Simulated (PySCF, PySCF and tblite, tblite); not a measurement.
**C₆H₈AsN: a path driven as pyramidal inversion, and NMR exchange**

Aim: the barrier and rate of pyramidal inversion in C₆H₈AsN (`N#CCC1=CC[AsH]C1`), and what it does to NMR lines.

Programs: PySCF 2.14.0 with density-fitted response routines of our own, and tblite 0.8.0. All values are computed, except where a source is named. Atoms count from 0 throughout.

### Step 1. The molecule as given

16 atoms, charge 0, multiplicity 1; geometry from: force field or distance geometry start.

Bonds of the start (Å): As6–C7 1.96, As6–H13 1.57, C1–C2 1.49, C2–C3 1.50, C2–H8 1.11, C2–H9 1.11, C3–C4 1.33, C3–C7 1.49, C4–C5 1.49, C4–H10 1.08, C5–As6 1.96, C5–H11 1.10, C5–H12 1.12, C7–H14 1.10, C7–H15 1.11, N0–C1 1.14.

### Step 2. GFN2-xTB relaxation, start minimum

The job: settings as JSON, then the geometry in Å.

```
{"job": {"xc": "GFN2-xTB", "basis": "xTB", "kind": "relax"}, "charge": 0, "multiplicity": 1}
N     -3.515100     0.842800    -0.276700
C     -2.679600     0.181200     0.128000
C     -1.589100    -0.674900     0.665400
C     -0.266900    -0.222000     0.108700
C      0.279800     0.939000     0.471700
C      1.575300     1.321100    -0.160800
As     2.260700    -0.262100    -1.100600
C      0.494700    -1.078000    -0.848300
H     -1.585300    -0.618800     1.772300
H     -1.808400    -1.723600     0.373400
H     -0.226500     1.620700     1.141200
H      1.413400     2.141300    -0.883100
H      2.296900     1.643600     0.631700
H      2.792500    -0.890700     0.234200
H      0.600100    -2.105500    -0.456400
H     -0.050200    -1.105200    -1.812000
```

Launch:

```bash
$ OMP_NUM_THREADS=1 python ens_run.py task.json out
```

This one command runs the whole study; its stages follow in the order run.

Standard output:

```text
step      E/eV     max force
  0    -602.47568    1.695
  1    -602.51245    2.983
  2    -602.55517    1.251
  3    -602.57379    0.758
  4    -602.58286    0.225
  5    -602.58824    0.192
  6    -602.59267    0.215
  7    -602.59580    0.135
  8    -602.59779    0.081
  9    -602.59880    0.067
 10    -602.59957    0.066
 11    -602.60017    0.055
 12    -602.60059    0.050
 13    -602.60089    0.051
 14    -602.60123    0.047
 15    -602.60167    0.059
 16    -602.60213    0.054
 17    -602.60253    0.047
 18    -602.60286    0.039
 19    -602.60317    0.057
 20    -602.60344    0.059
 21    -602.60364    0.047
 22    -602.60379    0.033
 23    -602.60393    0.034
 24    -602.60407    0.035
 25    -602.60420    0.045
 26    -602.60435    0.053
 27    -602.60454    0.053
 28    -602.60474    0.045
 29    -602.60491    0.040
 30    -602.60506    0.042
 31    -602.60522    0.045
 32    -602.60545    0.060
 33    -602.60576    0.064
 34    -602.60605    0.047
 35    -602.60624    0.033
 36    -602.60636    0.032
 37    -602.60649    0.043
 38    -602.60663    0.046
 39    -602.60677    0.033
 40    -602.60687    0.018
 41    -602.60694    0.019
 42    -602.60701    0.026
 43    -602.60708    0.027
 44    -602.60714    0.019
 45    -602.60720    0.018
 46    -602.60724    0.019
 47    -602.60729    0.020
 48    -602.60735    0.024
 49    -602.60742    0.025
 50    -602.60749    0.024
 51    -602.60759    0.024
 52    -602.60771    0.025
 53    -602.60784    0.026
 54    -602.60794    0.028
 55    -602.60803    0.030
 56    -602.60811    0.029
 57    -602.60826    0.043
 58    -602.60852    0.059
 59    -602.60883    0.058
 60    -602.60909    0.042
 61    -602.60933    0.036
 62    -602.60959    0.041
 63    -602.60993    0.056
 64    -602.61023    0.240
 65    -602.61077    0.191
 66    -602.61146    0.129
 67    -602.61271    0.099
 68    -602.61362    0.110
 69    -602.61412    0.348
 70    -602.61509    0.076
 71    -602.61556    0.049
 72    -602.61605    0.177
 73    -602.61646    0.103
 74    -602.61719    0.071
 75    -602.61798    0.096
 76    -602.61840    0.212
 77    -602.61899    0.089
 78    -602.61950    0.091
 79    -602.62017    0.091
 80    -602.62068    0.094
 81    -602.62181    0.113
 82    -602.61695    0.858
 83    -602.62286    0.210
 84    -602.62331    0.184
 85    -602.62408    0.117
 86    -602.62464    0.281
 87    -602.62533    0.046
 88    -602.62590    0.041
 89    -602.62715    0.199
 90    -602.62771    0.053
 91    -602.62831    0.088
 92    -602.62919    0.103
 93    -602.62985    0.146
 94    -602.63022    0.141
 95    -602.63071    0.060
 96    -602.63098    0.098
 97    -602.63110    0.043
 98    -602.63125    0.023
 99    -602.63140    0.026
100    -602.63152    0.030
101    -602.63161    0.047
102    -602.63167    0.057
103    -602.63172    0.050
104    -602.63177    0.037
105    -602.63180    0.019
106    -602.63184    0.016
107    -602.63188    0.024
108    -602.63193    0.020
109    -602.63200    0.016
110    -602.63210    0.026
111    -602.63222    0.036
112    -602.63237    0.037
113    -602.63249    0.025
114    -602.63259    0.019
115    -602.63267    0.020
116    -602.63274    0.023
117    -602.63280    0.017
118    -602.63285    0.017
119    -602.63288    0.015
120    -602.63289    0.039
121    -602.63291    0.017
122    -602.63292    0.008
123    -602.63293    0.004
124    -602.63293    0.004
125    -602.63293    0.005
126    -602.63294    0.003
127    -602.63294    0.002
```

Relaxing gained 0.157 eV and moved the atoms by 0.49 Å on average (rms).

### Step 3. Relaxed scan, inversion

The job: settings as JSON, then the geometry in Å.

```
{"job": {"xc": "GFN2-xTB", "basis": "xTB", "coordinate": [["t", [13, 5, 7, 6], 0.3333333333333333], ["t", [5, 7, 13, 6], 0.3333333333333333], ["t", [7, 13, 5, 6], 0.3333333333333333]], "kind": "drive"}, "charge": 0, "multiplicity": 1}
N     -3.433583    -0.113884    -0.933831
C     -2.626926    -0.308665    -0.147745
C     -1.578691    -0.540184     0.815612
C     -0.256592    -0.109238     0.231272
C      0.424624     0.949959     0.640222
C      1.695846     1.297060    -0.067408
As     2.158132    -0.283572    -1.184267
C      0.284346    -0.892237    -0.929570
H     -1.805376     0.026199     1.723011
H     -1.562597    -1.608547     1.056692
H      0.083734     1.590187     1.442741
H      1.533459     2.172302    -0.707201
H      2.495252     1.556721     0.631453
H      2.666224    -1.078974     0.002065
H      0.224430    -1.971035    -0.758990
H     -0.309878    -0.677150    -1.825468
```

Standard output:

```text
point  coordinate     E/eV
  0    -46.400     -602.43983
  1    -36.000     -601.81516
  2    -23.500     -600.89908
  3     -8.600     -599.87071
  4     22.900     -600.93491
  5     35.700     -601.82190
  6     45.900     -602.39641
  7     53.900     -602.62967
```

The highest point is number 3, 59.2 kcal/mol above the first.

### Step 4. Nudged elastic band, leg 1

The job, as its differences from that of step 3:

```diff
@@ -1,2 +1,2 @@
-{"job": {"xc": "GFN2-xTB", "basis": "xTB", "coordinate": [["t", [13, 5, 7, 6], 0.3333333333333333], ["t", [5, 7, 13, 6], 0.3333333333333333], ["t", [7, 13, 5, 6], 0.3333333333333333]], "kind": "drive"}, "charge": 0, "multiplicity": 1}
+{"job": {"xc": "GFN2-xTB", "basis": "xTB", "kind": "neb"}, "charge": 0, "multiplicity": 1}
 N     -3.433583    -0.113884    -0.933831
```

Standard output:

```text
image   E - E0 / eV
  0       0.0000
  1       0.0523
  2       0.1615
  3       2.7191
  4       0.1198
  5       0.0385
  6       0.0011
```

The run did not converge, so its numbers are no properties of the molecule.

### Step 5. Saddle search, leg 1

The job: settings as JSON, then the geometry in Å.

```
{"job": {"xc": "GFN2-xTB", "basis": "xTB", "kind": "saddle"}, "charge": 0, "multiplicity": 1}
N     -3.313968    -0.156857    -1.311659
C     -2.625855    -0.245525    -0.403906
C     -1.734655    -0.362921     0.725345
C     -0.312528    -0.099648     0.294076
C      0.346614     0.998683     0.647841
C      1.775786     1.228479     0.258960
As     1.934569    -0.183275    -1.123815
C      0.332806    -1.176415    -0.533518
H     -2.044648     0.351875     1.492403
H     -1.825028    -1.379563     1.123710
H     -0.124212     1.752993     1.266444
H      1.930642     2.203100    -0.205856
H      2.415710     1.173160     1.152392
H      3.049487    -0.580115    -2.062676
H      0.469405    -2.080648     0.080792
H     -0.274125    -1.443323    -1.400533
```

Standard output:

```text
step      E/eV     max force
  0    -599.87071   4.4711
  1    -599.59613   2.9744
  2    -599.48931   0.7459
  3    -599.50852   0.4427
  4    -599.49404   0.8821
  5    -599.51796   0.1769
  6    -599.52142   0.0438
  7    -599.52358   0.1287
  8    -599.52258   0.0164
  9    -599.52379   0.0277
 10    -599.52458   0.0201
 11    -599.52518   0.0162
 12    -599.52531   0.0114
 13    -599.52532   0.0014
lowest wavenumbers (cm-1): -1763.8 37.9 56.8 111.3 239.7 292.3
```

Point group C1; 1 imaginary mode, 1764i cm⁻¹, carried by H13. Steps downhill from it reached both ends.

### Step 6. Shieldings, start: CAM-B3LYP/pcSseg-1

The job: settings as JSON, then the geometry in Å.

```
{"job": {"kind": "nmr", "xc": "CAM-B3LYP", "basis": "pcSseg-1", "pop": false}, "charge": 0, "multiplicity": 1}
N     -3.433583    -0.113884    -0.933831
C     -2.626926    -0.308665    -0.147745
C     -1.578691    -0.540184     0.815612
C     -0.256592    -0.109238     0.231272
C      0.424624     0.949959     0.640222
C      1.695846     1.297060    -0.067408
As     2.158132    -0.283572    -1.184267
C      0.284346    -0.892237    -0.929570
H     -1.805376     0.026199     1.723011
H     -1.562597    -1.608547     1.056692
H      0.083734     1.590187     1.442741
H      1.533459     2.172302    -0.707201
H      2.495252     1.556721     0.631453
H      2.666224    -1.078974     0.002065
H      0.224430    -1.971035    -0.758990
H     -0.309878    -0.677150    -1.825468
```

Standard output:

```text
coarse grid: 63312 points
cycle   1  E = -2523.6569695672  dE =  4.802e-01  |g| = 8.614e-01  |ddm| = 3.902e+00
cycle   2  E = -2523.5661860465  dE =  9.078e-02  |g| = 1.007e+00  |ddm| = 1.169e+00
cycle   3  E = -2523.7298545697  dE = -1.637e-01  |g| = 2.734e-01  |ddm| = 8.059e-01
cycle   4  E = -2523.7440814156  dE = -1.423e-02  |g| = 6.846e-02  |ddm| = 1.841e-01
cycle   5  E = -2523.7447469951  dE = -6.656e-04  |g| = 1.036e-02  |ddm| = 6.199e-02
cycle   6  E = -2523.7447717077  dE = -2.471e-05  |g| = 3.938e-03  |ddm| = 1.453e-02
cycle   7  E = -2523.7447754216  dE = -3.714e-06  |g| = 1.029e-03  |ddm| = 4.569e-03
final grid: 134296 points
cycle   8  E = -2523.7447824525  dE =  6.224e-08  |g| = 1.331e-03  |ddm| = 2.984e-03
cycle   9  E = -2523.7447820525  dE =  4.000e-07  |g| = 1.935e-03  |ddm| = 2.419e-03
cycle  10  E = -2523.7447828079  dE = -7.554e-07  |g| = 2.153e-04  |ddm| = 1.362e-03
cycle  11  E = -2523.7447828165  dE = -8.549e-09  |g| = 3.675e-05  |ddm| = 1.623e-04
cycle  12  E = -2523.7447828168  dE = -3.101e-10  |g| = 1.365e-05  |ddm| = 5.183e-05
converged SCF energy = -2523.7447828168

GIAO shielding tensors (ppm)
atom      isotropic    diamagn.    paramagn.     s11        s22        s33       span
  0 N      -35.014     340.909    -375.923   -209.255   -192.265    296.478    505.733
  1 C       61.721     260.566    -198.845    -56.460    -52.369    293.992    350.452
  2 C      162.082     245.005     -82.922    149.552    157.690    179.006     29.454
  3 C       37.709     262.023    -224.314    -72.519     57.097    128.549    201.068
  4 C       41.946     253.460    -211.514    -57.299     57.799    125.337    182.636
  5 C      152.934     249.798     -96.865    124.471    153.459    180.871     56.400
  6 As    1418.872    2872.850   -1453.978   1133.098   1555.306   1568.213    435.115
  7 C      151.731     247.650     -95.918    120.193    153.038    181.963     61.770
  8 H       28.548      28.444       0.104     23.763     27.993     33.888     10.126
  9 H       28.939      27.746       1.192     25.235     27.692     33.889      8.653
 10 H       25.666      33.223      -7.557     22.814     26.075     28.109      5.296
 11 H       29.132      29.883      -0.751     24.171     26.979     36.246     12.074
 12 H       29.272      29.506      -0.235     24.270     26.666     36.879     12.610
 13 H       27.955      29.778      -1.823     22.165     23.615     38.087     15.922
 14 H       29.678      30.768      -1.090     24.395     28.551     36.087     11.692
 15 H       28.730      30.927      -2.196     23.002     28.408     34.782     11.780
```

Wall time 78 s (1 thread of Arm Neoverse N1, shared host); peak memory 1.1 GiB.

In short: HOMO -8.56 eV, LUMO 0.86 eV; dipole 3.83 D.

(Part 1 of 2 ends here.)
